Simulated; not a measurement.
# SrBe: a trial structure relaxed, part 2 of 2

Where does SrBe go from the start given, GeS type (Pnma, No. 62)?

DFT PBE, scalar-relativistic, plane waves, PAW. The steps go on from the part before.

**4. The relaxation**

The input, input.yaml:

```yaml
crystal:
  lattice:
    - [2.6399540616, -4.7092328991, 0.0]
    - [2.6399540616, 4.7092328991, 0.0]
    - [0.0, 0.0, 4.2671119243]
  atoms:
    - { symbol: Sr, position: [0.1640937034, 0.8359062966, 0.75] }
    - { symbol: Sr, position: [0.8359062966, 0.1640937034, 0.25] }
    - { symbol: Be, position: [0.4956259595, 0.5043740405, 0.75] }
    - { symbol: Be, position: [0.5043740405, 0.4956259595, 0.25] }
basis:
  ecutwfc: 420
kpoints:
  mp_grid: { grid: [10, 10, 12] }
hamiltonian:
  xc: pbe
scf:
  occupations: { method: gaussian, width: 0.1 }
output:
  forces: true
  stress: true
  eigenvalues: true
relax:
  adjacent_minimum: "off"
  f_tol: 0.01
  max_steps: 80
  cell: { stress_tol: 0.05 }
```

The run is started by

```console
> dft run input.yaml --threads 1 --pin off --max-ram 2560MiB --backend cpu --events-out ev --progress --plain --runs-dir out
```

The program printed:

```text
Warning: RAYON_NUM_THREADS=1 ignored (pool sized by the plan → 1); use --threads N
Engine: dft, x86_64-unknown-linux-gnu
Pseudopotentials: kind: paw
Pseudopotential: Sr, paw, valence charge 10, recommended cutoff 420 eV (normal), Sr.paw
Pseudopotential: Be, paw, valence charge 2, recommended cutoff 420 eV (normal), Be.paw
Functional definition: PBE
  parameter kappa = 0.804
  parameter beta = 0.06672455060314922
  exchange = pbe_x(kappa = kappa, mu = beta*pi^2/3)
  correlation = pbe_c(beta = beta)
Crystal: 4 atoms, lattice volume = 106.099 Å³
Basis set: ecut = 420 eV, 2065 PW (Γ), exchange–correlation on 80×80×60 points (8 copies of the dense FFT grid, shifted against one another)
Bands: 16, of which v1, the nominal top of the filled ones, is band 12 counted from 1 (11 counted from 0)
Symmetry: 8 space group operations
Space group: Cmcm (ITA 63), of the structure as read, at distance tolerance 4.7e-5 Å
k-points: 217 of 1200
Non-local potential: Sr, projectors of the file, l = 0: 3, l = 1: 2, l = 2: 2
Non-local potential: Be, projectors of the file, l = 0: 2, l = 1: 2, l = 2: 1
PAW form: soft (Blöchl's): semilocal exchange-correlation on the pseudo side does not see the compensation charge
PAW one-centre angular grid: Sr, 110 points (default); XC on 64 Gauss nodes
PAW one-centre angular grid: Be, 110 points (default); XC on 64 Gauss nodes
Initial density: superposition of atomic densities (neutral atoms: chi_scale 0, normalization atom), corrected by the library's trained network
Initial wavefunctions: pseudopotential atomic-orbital guess
Functional: x = pbe(κ = 0.804, μ = 0.2195149727645171), c = pbe(β = 0.06672455060314922)
SCF iter   1: F=—  HF=-7272.677119 eV  |F-HF|=—  |Δ(HF+E_count)|=         —  Δρ=4.01e-3  dr2=5.75e-2  ethr=1.77e-3  ⟨swp⟩=8.1  Hψ=23851  notcnv=0
preconditioner: auto → Kerker (q_TF=auto, 2.130 Å⁻¹)  [metal: Δε(μ)=0.006 eV  Ē_g=3.542 eV  σ=0.100 eV  W_gap=0.04  n_scr=20 (ndim 8)  ℏωp=10.2 eV  f_vac=0.000  D(μ)=2.34/eV (n_scr^D=12)]
SCF iter   2: F=—  HF=-7272.669233 eV  |F-HF|=—  |Δ(HF+E_count)|=   7.89e-3  Δρ=1.89e-3  dr2=1.21e-2  ethr=2.39e-4  ⟨swp⟩=1.1  Hψ=5247  notcnv=0
SCF iter   3: F=—  HF=-7272.667838 eV  |F-HF|=—  |Δ(HF+E_count)|=   1.40e-3  Δρ=3.27e-4  dr2=1.87e-4  ethr=5.05e-5  ⟨swp⟩=2.0  Hψ=4309  notcnv=0
SCF iter   4: F=—  HF=-7272.667895 eV  |F-HF|=—  |Δ(HF+E_count)|=   5.71e-5  Δρ=1.27e-4  dr2=2.74e-5  ethr=7.79e-7  ⟨swp⟩=2.6  Hψ=5651  notcnv=0
SCF iter   5: F=—  HF=-7272.667895 eV  |F-HF|=—  |Δ(HF+E_count)|=   5.30e-7  Δρ=2.58e-5  dr2=6.45e-7  ethr=1.14e-7  ⟨swp⟩=2.0  Hψ=4374  notcnv=0
SCF iter   6: F=-7272.667896 eV  HF=-7272.667896 eV  |F-HF|=7.58e-9  |Δ(HF+E_count)|=   2.95e-7  Δρ=5.15e-6  dr2=3.24e-8  ethr=4.17e-10  ⟨swp⟩=7.4  Hψ=20748  notcnv=0
SCF 1 converged in 6 iterations: F = -7272.667896 eV  dr2 = 3.24e-8
relax step   1: F+E_penalty+E_count = -7272.66789560 eV  Δ(F+E_penalty+E_count) = +0.000e0 eV  max|allowed force component| = 8.634e-3 eV/Å  Δτ_max = 0.0000 Å  P = +0.054 GPa  Ω = 106.099 Å³  (6 SCF iters, dr2 threshold 1.00e-7 eV, accepted)
Crystal: 4 atoms, lattice volume = 106.415 Å³
Initial density: handed on by an earlier stage of this run
Initial wavefunctions: those handed on with the density
iter 1 solved again at ethr=1.05e-6 eV; its pass at ethr=3.10e-3 eV (dr2=2.53e-4 eV) is discarded
SCF iter   1: F=—  HF=-7272.668462 eV  |F-HF|=—  |Δ(HF+E_count)|=         —  Δρ=1.80e-4  dr2=4.88e-5  ethr=1.05e-6  ⟨swp⟩=3.0  Hψ=26479  notcnv=0
preconditioner: auto → Kerker (q_TF=auto, 2.129 Å⁻¹)  [metal: Δε(μ)=0.003 eV  Ē_g=3.480 eV  σ=0.100 eV  W_gap=0.02  n_scr=20 (ndim 8)  ℏωp=10.2 eV  f_vac=0.000  D(μ)=2.63/eV (n_scr^D=20)]
SCF iter   2: F=—  HF=-7272.668465 eV  |F-HF|=—  |Δ(HF+E_count)|=   3.04e-6  Δρ=1.07e-4  dr2=1.43e-5  ethr=2.03e-7  ⟨swp⟩=1.1  Hψ=3515  notcnv=0
SCF iter   3: F=—  HF=-7272.668467 eV  |F-HF|=—  |Δ(HF+E_count)|=   1.72e-6  Δρ=1.87e-5  dr2=4.81e-7  ethr=5.98e-8  ⟨swp⟩=3.0  Hψ=5754  notcnv=0
SCF iter   4: F=-7272.668467 eV  HF=-7272.668467 eV  |F-HF|=1.41e-8  |Δ(HF+E_count)|=   1.87e-7  Δρ=4.91e-6  dr2=6.04e-8  ethr=8.28e-10  ⟨swp⟩=7.0  Hψ=18238  notcnv=0
SCF 2 converged in 4 iterations: F = -7272.668467 eV  dr2 = 6.04e-8
relax step   2: F+E_penalty+E_count = -7272.66846730 eV  Δ(F+E_penalty+E_count) = -5.717e-4 eV  max|allowed force component| = 1.983e-2 eV/Å  Δτ_max = 0.0038 Å  P = -0.021 GPa  Ω = 106.415 Å³  energy of the carried Pulay correction = -1.766e-5 eV  (4 SCF iters, dr2 threshold 1.99e-7 eV, accepted)
Crystal: 4 atoms, lattice volume = 106.446 Å³
iter 1 solved again at ethr=1.32e-6 eV; its pass at ethr=3.10e-3 eV (dr2=3.17e-4 eV) is discarded
SCF iter   1: F=—  HF=-7272.669041 eV  |F-HF|=—  |Δ(HF+E_count)|=         —  Δρ=3.32e-4  dr2=1.58e-4  ethr=1.32e-6  ⟨swp⟩=3.0  Hψ=26962  notcnv=0
preconditioner: auto → Kerker (q_TF=auto, 2.128 Å⁻¹)  [metal: Δε(μ)=0.003 eV  Ē_g=3.485 eV  σ=0.100 eV  W_gap=0.02  n_scr=20 (ndim 8)  ℏωp=10.2 eV  f_vac=0.000  D(μ)=2.63/eV (n_scr^D=20)]
SCF iter   2: F=—  HF=-7272.669038 eV  |F-HF|=—  |Δ(HF+E_count)|=   3.34e-6  Δρ=1.95e-4  dr2=7.14e-5  ethr=6.59e-7  ⟨swp⟩=1.0  Hψ=3472  notcnv=0
SCF iter   3: F=—  HF=-7272.669038 eV  |F-HF|=—  |Δ(HF+E_count)|=   6.77e-8  Δρ=2.88e-5  dr2=2.39e-6  ethr=2.98e-7  ⟨swp⟩=2.0  Hψ=4309  notcnv=0
SCF iter   4: F=—  HF=-7272.669036 eV  |F-HF|=—  |Δ(HF+E_count)|=   1.80e-6  Δρ=1.07e-5  dr2=1.17e-7  ethr=9.97e-9  ⟨swp⟩=2.0  Hψ=4363  notcnv=0
SCF iter   5: F=-7272.669036 eV  HF=-7272.669036 eV  |F-HF|=2.16e-10  |Δ(HF+E_count)|=   4.05e-8  Δρ=2.05e-6  dr2=4.62e-9  ethr=1.02e-10  ⟨swp⟩=6.9  Hψ=19039  notcnv=0
SCF 3 converged in 5 iterations: F = -7272.669036 eV  dr2 = 4.62e-9
relax step   3: F+E_penalty+E_count = -7272.66903644 eV  Δ(F+E_penalty+E_count) = -5.691e-4 eV  max|allowed force component| = 1.865e-2 eV/Å  Δτ_max = 0.0135 Å  P = -0.033 GPa  Ω = 106.446 Å³  energy of the carried Pulay correction = -1.975e-5 eV  (5 SCF iters, dr2 threshold 2.46e-8 eV, accepted)
Crystal: 4 atoms, lattice volume = 106.271 Å³
Basis set: ecut = 420 eV, 2061 PW (Γ), exchange–correlation on 80×80×60 points (8 copies of the dense FFT grid, shifted against one another)
iter 1 solved again at ethr=1.47e-5 eV; its pass at ethr=3.10e-3 eV (dr2=3.52e-3 eV) is discarded
SCF iter   1: F=—  HF=-7272.667476 eV  |F-HF|=—  |Δ(HF+E_count)|=         —  Δρ=1.55e-3  dr2=3.41e-3  ethr=1.47e-5  ⟨swp⟩=3.3  Hψ=30134  notcnv=0
preconditioner: auto → Kerker (q_TF=auto, 2.129 Å⁻¹)  [metal: Δε(μ)=0.004 eV  Ē_g=3.489 eV  σ=0.100 eV  W_gap=0.02  n_scr=20 (ndim 8)  ℏωp=10.2 eV  f_vac=0.000  D(μ)=2.61/eV (n_scr^D=20)]
SCF iter   2: F=—  HF=-7272.667099 eV  |F-HF|=—  |Δ(HF+E_count)|=   3.77e-4  Δρ=8.72e-4  dr2=1.47e-3  ethr=1.42e-5  ⟨swp⟩=1.0  Hψ=3472  notcnv=0
SCF iter   3: F=—  HF=-7272.666800 eV  |F-HF|=—  |Δ(HF+E_count)|=   2.99e-4  Δρ=1.36e-4  dr2=7.15e-5  ethr=6.12e-6  ⟨swp⟩=2.2  Hψ=4230  notcnv=0
SCF iter   4: F=—  HF=-7272.666787 eV  |F-HF|=—  |Δ(HF+E_count)|=   1.24e-5  Δρ=4.47e-5  dr2=2.69e-6  ethr=2.98e-7  ⟨swp⟩=2.0  Hψ=4313  notcnv=0
SCF iter   5: F=—  HF=-7272.666787 eV  |F-HF|=—  |Δ(HF+E_count)|=   9.63e-7  Δρ=1.14e-5  dr2=1.98e-7  ethr=1.12e-8  ⟨swp⟩=2.8  Hψ=5954  notcnv=0
SCF iter   6: F=-7272.666787 eV  HF=-7272.666787 eV  |F-HF|=3.38e-9  |Δ(HF+E_count)|=   6.32e-9  Δρ=3.24e-6  dr2=1.40e-8  ethr=2.22e-10  ⟨swp⟩=7.0  Hψ=18766  notcnv=0
SCF 4 converged in 6 iterations: F = -7272.666787 eV  dr2 = 1.40e-8
relax step   4: F+E_penalty+E_count = -7272.66678654 eV  Δ(F+E_penalty+E_count) = +2.250e-3 eV  max|allowed force component| = 8.934e-2 eV/Å  Δτ_max = 0.0463 Å  P = +0.027 GPa  Ω = 106.271 Å³  energy of the carried Pulay correction = -1.312e-5 eV  (6 SCF iters, dr2 threshold 5.33e-8 eV, rejected (line search))
Crystal: 4 atoms, lattice volume = 106.300 Å³
iter 1 solved again at ethr=5.80e-6 eV; its pass at ethr=3.10e-3 eV (dr2=1.39e-3 eV) is discarded
SCF iter   1: F=—  HF=-7272.670087 eV  |F-HF|=—  |Δ(HF+E_count)|=         —  Δρ=1.05e-3  dr2=1.55e-3  ethr=5.80e-6  ⟨swp⟩=3.2  Hψ=29403  notcnv=0
preconditioner: auto → Kerker (q_TF=auto, 2.129 Å⁻¹)  [metal: Δε(μ)=0.002 eV  Ē_g=3.491 eV  σ=0.100 eV  W_gap=0.01  n_scr=20 (ndim 8)  ℏωp=10.2 eV  f_vac=0.000  D(μ)=2.63/eV (n_scr^D=20)]
SCF iter   2: F=—  HF=-7272.669888 eV  |F-HF|=—  |Δ(HF+E_count)|=   1.99e-4  Δρ=5.85e-4  dr2=6.69e-4  ethr=5.80e-6  ⟨swp⟩=1.0  Hψ=3472  notcnv=0
SCF iter   3: F=—  HF=-7272.669730 eV  |F-HF|=—  |Δ(HF+E_count)|=   1.58e-4  Δρ=8.62e-5  dr2=2.89e-5  ethr=2.79e-6  ⟨swp⟩=2.2  Hψ=4203  notcnv=0
SCF iter   4: F=—  HF=-7272.669727 eV  |F-HF|=—  |Δ(HF+E_count)|=   3.04e-6  Δρ=2.73e-5  dr2=9.78e-7  ethr=1.21e-7  ⟨swp⟩=2.2  Hψ=4522  notcnv=0
SCF iter   5: F=—  HF=-7272.669733 eV  |F-HF|=—  |Δ(HF+E_count)|=   6.19e-6  Δρ=6.51e-6  dr2=5.76e-8  ethr=4.07e-9  ⟨swp⟩=2.6  Hψ=5902  notcnv=0
SCF iter   6: F=—  HF=-7272.669733 eV  |F-HF|=—  |Δ(HF+E_count)|=   6.13e-9  Δρ=1.74e-6  dr2=4.58e-9  ethr=2.40e-10  ⟨swp⟩=2.6  Hψ=5401  notcnv=0
SCF iter   7: F=—  HF=-7272.669733 eV  |F-HF|=—  |Δ(HF+E_count)|=   1.11e-9  Δρ=4.42e-7  dr2=2.44e-10  ethr=1.91e-11  ⟨swp⟩=2.6  Hψ=5088  notcnv=0
SCF iter   8: F=-7272.669733 eV  HF=-7272.669733 eV  |F-HF|=1.82e-12  |Δ(HF+E_count)|=  1.15e-10  Δρ=1.04e-7  dr2=1.37e-11  ethr=1.00e-12  ⟨swp⟩=5.2  Hψ=14805  notcnv=0
SCF 5 converged in 8 iterations: F = -7272.669733 eV  dr2 = 1.37e-11
relax step   5: F+E_penalty+E_count = -7272.66973346 eV  Δ(F+E_penalty+E_count) = -6.970e-4 eV  max|allowed force component| = 2.609e-3 eV/Å  Δτ_max = 0.0168 Å  P = -0.006 GPa  Ω = 106.300 Å³  energy of the carried Pulay correction = -1.271e-5 eV  (8 SCF iters, accepted)
Crystal: 4 atoms, lattice volume = 106.265 Å³
iter 1 solved again at ethr=7.81e-7 eV; its pass at ethr=3.10e-3 eV (dr2=1.87e-4 eV) is discarded
SCF iter   1: F=—  HF=-7272.669782 eV  |F-HF|=—  |Δ(HF+E_count)|=         —  Δρ=2.10e-4  dr2=5.97e-5  ethr=7.81e-7  ⟨swp⟩=3.0  Hψ=26726  notcnv=0
preconditioner: auto → Kerker (q_TF=auto, 2.129 Å⁻¹)  [metal: Δε(μ)=0.001 eV  Ē_g=3.493 eV  σ=0.100 eV  W_gap=0.00  n_scr=20 (ndim 8)  ℏωp=10.2 eV  f_vac=0.000  D(μ)=2.63/eV (n_scr^D=20)]
SCF iter   2: F=—  HF=-7272.669784 eV  |F-HF|=—  |Δ(HF+E_count)|=   1.91e-6  Δρ=1.22e-4  dr2=2.63e-5  ethr=2.49e-7  ⟨swp⟩=1.0  Hψ=3472  notcnv=0
SCF iter   3: F=—  HF=-7272.669784 eV  |F-HF|=—  |Δ(HF+E_count)|=   6.19e-8  Δρ=2.02e-5  dr2=1.45e-6  ethr=1.10e-7  ⟨swp⟩=2.1  Hψ=4181  notcnv=0
SCF iter   4: F=—  HF=-7272.669781 eV  |F-HF|=—  |Δ(HF+E_count)|=   2.63e-6  Δρ=7.26e-6  dr2=6.64e-8  ethr=6.04e-9  ⟨swp⟩=2.0  Hψ=4207  notcnv=0
SCF iter   5: F=—  HF=-7272.669781 eV  |F-HF|=—  |Δ(HF+E_count)|=   9.48e-9  Δρ=1.81e-6  dr2=4.88e-9  ethr=2.77e-10  ⟨swp⟩=2.6  Hψ=5531  notcnv=0
SCF iter   6: F=—  HF=-7272.669781 eV  |F-HF|=—  |Δ(HF+E_count)|=  1.06e-10  Δρ=4.79e-7  dr2=2.69e-10  ethr=2.04e-11  ⟨swp⟩=2.3  Hψ=5845  notcnv=0
SCF iter   7: F=-7272.669781 eV  HF=-7272.669781 eV  |F-HF|=9.09e-13  |Δ(HF+E_count)|=  8.73e-11  Δρ=9.97e-8  dr2=1.86e-11  ethr=1.00e-12  ⟨swp⟩=5.3  Hψ=14124  notcnv=0
SCF 6 converged in 7 iterations: F = -7272.669781 eV  dr2 = 1.86e-11
relax step   6: F+E_penalty+E_count = -7272.66978141 eV  Δ(F+E_penalty+E_count) = -4.795e-5 eV  max|allowed force component| = 1.718e-3 eV/Å  Δτ_max = 0.0082 Å  P = +0.004 GPa  Ω = 106.265 Å³  energy of the carried Pulay correction = -1.123e-5 eV  (7 SCF iters, accepted)
Basis set: ecut = 420 eV, 2061 PW (Γ), exchange–correlation on 72×72×60 points (8 copies of the dense FFT grid, shifted against one another)
Initial wavefunctions: pseudopotential atomic-orbital guess (no wavefunctions were taken with the density)
iter 1 solved again at ethr=3.34e-7 eV; its pass at ethr=3.10e-3 eV (dr2=8.03e-5 eV) is discarded
SCF iter   1: F=—  HF=-7272.669824 eV  |F-HF|=—  |Δ(HF+E_count)|=         —  Δρ=8.54e-6  dr2=1.83e-8  ethr=3.34e-7  ⟨swp⟩=3.8  Hψ=35766  notcnv=0
eigensolver tolerance schedule: the retry pair's looser diagonalisation over-reported the residual by 4382.98 of it (diagonalisation noise at 0.90 of the residual, at the tolerance the schedule requests for it); recorded, not acted on — ethr = c·dr2/N_el stays at c = 1.0e-1
preconditioner: auto → Kerker (q_TF=auto, 2.129 Å⁻¹)  [metal: Δε(μ)=0.011 eV  Ē_g=3.492 eV  σ=0.100 eV  W_gap=0.06  n_scr=20 (ndim 8)  ℏωp=10.2 eV  f_vac=0.000  D(μ)=2.63/eV (n_scr^D=20)]
SCF iter   2: F=—  HF=-7272.669804 eV  |F-HF|=—  |Δ(HF+E_count)|=   2.02e-5  Δρ=4.49e-6  dr2=5.27e-9  ethr=7.63e-11  ⟨swp⟩=3.4  Hψ=7784  notcnv=0
SCF iter   3: F=—  HF=-7272.669804 eV  |F-HF|=—  |Δ(HF+E_count)|=   2.29e-8  Δρ=2.25e-6  dr2=1.06e-9  ethr=2.20e-11  ⟨swp⟩=2.0  Hψ=4281  notcnv=0
SCF iter   4: F=-7272.669804 eV  HF=-7272.669804 eV  |F-HF|=1.91e-11  |Δ(HF+E_count)|=   8.08e-9  Δρ=1.03e-7  dr2=2.66e-11  ethr=1.00e-12  ⟨swp⟩=5.7  Hψ=20315  notcnv=0
SCF 7 converged in 4 iterations: F = -7272.669804 eV  dr2 = 2.66e-11
relax step   7: F+E_penalty+E_count = -7272.66980416 eV  Δ(F+E_penalty+E_count) = -2.275e-5 eV  max|allowed force component| = 1.722e-3 eV/Å  Δτ_max = 0.0000 Å  P = +0.004 GPa  Ω = 106.265 Å³  stress off target by 1.10e-2 GPa  SCF on the basis re-selected at this cell (its energy is not comparable with the rows above)  (4 SCF iters)
basis re-selected at this cell: Δ(F+E_penalty+E_count) = -2.275e-5 eV, ΔP = +0.000 GPa vs the last step (what re-selecting the basis moved, of the pressure what is left beyond the Pulay correction that the steps carried, after the strain that the cell walked since its last selection, with what the two solves' SCF thresholds leave and, on support functions, any second-order correction that the steps lacked; it is no measure of the basis error at this ecutwfc). The dense FFT grid was sized anew with the basis: this SCF ran on 36×36×30 points, the steps before it on 40×40×30, so part of this shift can come from that change (see relax.cell in the input reference). This SCF's stress stands 1.10e-2 GPa from its target on what of the cell is left free (relax.cell.stress_tol is 5.00e-2 GPa) and its largest allowed force component is 1.72e-3 eV/Å (relax.f_tol is 1.00e-2 eV/Å): within both
SCF converged after 4 iterations
Free energy (F): -7272.669804 eV
Harris-Foulkes:  -7272.669804 eV  (|F-HF|=1.91e-11)
Internal energy: -7272.656668 eV  (E = F + TS)
E sigma→0 (E₀):  -7272.663236 eV
Entropy (-TS):   -0.013136 eV (-3.284 meV/atom)
Fermi energy:    6.214388 eV
--- Per-component energies (eV) ---
  E_band       = -222.032989
  E_kinetic    = 522.962726
  E_local      = -1419.607863  (includes V_loc(G=0)·N_el)
  E_nonlocal   = 414.446226
  E_hartree    = 351.951828
  E_xc         = -381.602234
  E_vxc        = -359.690972  (∫ρ·V_xc dr)
  E_paw        = -5508.392257  (= ΣΔE_a)
  E_vpaw       = -84.046798  (= ΣTr[D̂ρ^β])
  E_aug_tail   = -0.000003  (compensation charges beyond the density's cutoff)
  E_ewald      = -1252.415090
  E_smearing   = -0.013136  (= −TS)
  E_closure    = 0.000000  (closes the sum)
  Σ components = -7272.669804   (vs F -7272.669804, Δ=0.00e0)
--- Forces (eV/Å), atoms counted from 1 ---
  atom   1  Sr     0.00000000    -0.00172205     0.00000000
  atom   2  Sr     0.00000000     0.00172205     0.00000000
  atom   3  Be     0.00000000     0.00160527     0.00000000
  atom   4  Be     0.00000000    -0.00160527     0.00000000
  max |Σ_I F_I| component: 0.00e0 eV/Å
--- Stress (GPa, compression-positive) ---
        0.007641       0.000000       0.000000
        0.000000       0.011018       0.000000
        0.000000       0.000000      -0.006874
  P = ⅓ Tr σ = 0.0039 GPa (0.039 kbar)
--- Band table (eV; the first three rows and the last of 217) ---
  k-point 0: bands = ["-29.5409", "-29.4665", "-11.6681", "-11.6639", "-11.6638", "-11.4121", "-11.3889", "-11.3889", "0.9141", "5.2890", "5.2912", "6.0745", "6.2732", "7.1271", "8.4912", "8.4921"]
  k-point 1: bands = ["-29.5393", "-29.4674", "-11.6716", "-11.6585", "-11.6585", "-11.4248", "-11.3929", "-11.3928", "0.9726", "5.3147", "5.3168", "5.6715", "6.6505", "7.2135", "8.3207", "8.3216"]
  k-point 2: bands = ["-29.5346", "-29.4702", "-11.6803", "-11.6429", "-11.6428", "-11.4602", "-11.4045", "-11.4045", "1.1448", "5.1246", "5.3916", "5.3934", "7.1535", "7.4676", "7.9210", "7.9220"]
  k-point 216: bands = ["-29.4983", "-29.4983", "-11.7867", "-11.7867", "-11.5210", "-11.5210", "-11.3965", "-11.3965", "3.1811", "3.1811", "5.7787", "5.7787", "6.8717", "6.8717", "8.2758", "8.2758"]
--- Relaxed structure (6 steps of the walk, 5 accepted, 1 SCFs on fresh bases) ---
  F+E_penalty+E_count = -7272.66980416 eV   max|allowed force component| = 1.722e-3 eV/Å   (the final SCF, on the basis selected at the relaxed cell)
  cell:  # Å, volume = 106.2648 Å³
    - [2.683312498845219, -4.6449544621173775, 0.0]
    - [2.683312498845219, 4.6449544621173775, 0.0]
    - [0.0, 0.0, 4.2629141558528785]
  atoms:
    - { symbol: Sr, position: [0.1666945505763024, 0.8333054494236976, 0.7500000000000001] }
    - { symbol: Sr, position: [0.8333054494236976, 0.1666945505763024, 0.25] }
    - { symbol: Be, position: [0.5001118686158638, 0.4998881313841362, 0.7500000000000001] }
    - { symbol: Be, position: [0.4998881313841362, 0.5001118686158638, 0.25] }
```

Run time: 55 s. Hardware: 1 thread of AMD EPYC 9R45 (Zen 5), shared host; peak memory 0.63 GiB.

Relaxation path:

| step | E - E(step 1) (eV/cell) | largest force component (eV/Å) | pressure (GPa) | volume (Å³) |
| --- | --- | --- | --- | --- |
| 1 | 0.0000 | 0.0086 | 0.05 | 106.10 |
| 2 | -0.0006 | 0.0198 | -0.02 | 106.41 |
| 3 | -0.0011 | 0.0186 | -0.03 | 106.45 |
| 4 | 0.0011 | 0.0893 | 0.03 | 106.27 |
| 5 | -0.0018 | 0.0026 | -0.01 | 106.30 |
| 6 | -0.0019 | 0.0017 | 0.00 | 106.26 |
| 7 | -0.0019 | 0.0017 | 0.00 | 106.26 |

Step 1 is the start. Step 7 repeats the geometry before it on a plane-wave basis chosen anew for that cell, so its energy need not be comparable with the rows above. Step 4 was tried and not accepted.

Lengths and angles in the start's conventional setting:

|  | before | after | change |
| --- | --- | --- | --- |
| a (Å) | 5.280 | 5.367 | +1.6 % |
| b (Å) | 9.418 | 9.290 | -1.4 % |
| c (Å) | 4.267 | 4.263 | -0.1 % |
| volume (Å³/atom) | 26.52 | 26.57 | +0.2 % |
| shortest distance (Å) | 2.135 | 2.131 | -0.2 % |
| space group (0.01 Å) | Cmcm | P6_3/mmc | changed |

The run keeps the 8 symmetry operations of the start, so it could not have lowered the symmetry.

**5. Results**

What follows sums up all 2 parts. Changes of volume or cell count from the first structure of part 1.

Formation energies count from the elements, computed with the same settings in runs not shown here.

| quantity | value |
| --- | --- |
| cell | a = 5.365 Å, b = 5.365 Å, c = 4.263 Å, α = 90.00°, β = 90.00°, γ = 120.00° |
| space group | P6_3/mmc (No. 194) |
| volume | 26.57 Å³/atom |
| gap on the mesh | none (metal) |
| formation energy from the elements | +0.327 eV/atom |

**Reading.** The structure ended in another space group than at the start: Pnma to P6_3/mmc. The formation energy of +0.33 eV/atom is positive, so the elements lie lower than this structure; another structure of the compound can lie lower.
